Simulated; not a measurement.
# CH5Cl2NSi, SMILES CN[SiH](Cl)Cl: a rigid torsion scan

Computed with an electronic-structure code, Python API.

Interactive session:
```pycon
>>> import dft as az
>>> from ase import Atoms
>>> BASIS_SET = 'def2-SVP'
>>> FUNCTIONAL = 'pbe'
>>> FORCE_TOL = 0.02
>>> atoms = Atoms(['C', 'N', 'Si', 'Cl', 'Cl', 'H', 'H', 'H', 'H', 'H'], positions=[
...     (-0.4803, -1.2001, 0.7413),
...     (-0.001, 0.1898, 0.6239),
...     (0.6743, 0.848, -0.7881),
...     (-0.6289, 1.016, -2.2425),
...     (1.3405, 2.7394, -0.4149),
...     (-1.3888, -1.2889, 0.066),
...     (0.2595, -1.9048, 0.4985),
...     (-0.8233, -1.3222, 1.7495),
...     (-0.7012, 0.8689, 0.981),
...     (1.8324, 0.0027, -1.2119),
... ])
>>> # relax first, so that the scan starts from a minimum
>>> first = az.Crystal.molecule_from_ase(atoms).calculation()
>>> first = first.basis(gaussian=BASIS_SET)
>>> first = first.functional(FUNCTIONAL)
>>> first = first.relax(force_tolerance=FORCE_TOL, max_steps=80)
>>> atoms.positions = first.run(threads=1).report['positions_ang']
>>> start = atoms.get_dihedral(0, 1, 2, 3)
>>> energies = {}
>>> for turn in range(0, 360, 40):
...     turned = atoms.copy()
...     turned.set_dihedral(0, 1, 2, 3, start + turn, indices=[2, 3, 4, 9])
...     calculation = az.Crystal.molecule_from_ase(turned).calculation().basis(gaussian=BASIS_SET).functional(FUNCTIONAL)
...     energies[round((start + turn) % 360)] = calculation.run(threads=1).report['free_energy_ev']
...
>>> floor = min(energies.values())
>>> print('dihedral C0-N1-Si2-Cl3 (deg)   E - E(min) (kJ/mol)')
dihedral C0-N1-Si2-Cl3 (deg)   E - E(min) (kJ/mol)
>>> for angle, e in sorted(energies.items()):
...     print(f'{angle:8d} {96.485332 * (e - floor):14.3f}  ' + '#' * int(30 * (e - floor) / max(max(energies.values()) - floor, 1e-9)))
...
      32          7.728  ################
      72          0.000
     112          6.920  ##############
     152         14.186  #############################
     192         13.888  ############################
     232         12.105  #########################
     272          4.762  #########
     312          6.803  ##############
     352         14.393  ##############################
```

The scan is rigid and the energies are electronic, in a modest basis. With rigid groups the curve can differ much from the relaxed path, the start wasn't checked as a minimum of this torsion, and equivalent turns needn't return to the same energy. Timing: 110 s on 1 thread of Arm Neoverse N1, with other jobs on the host, peak memory 0.22 GiB.
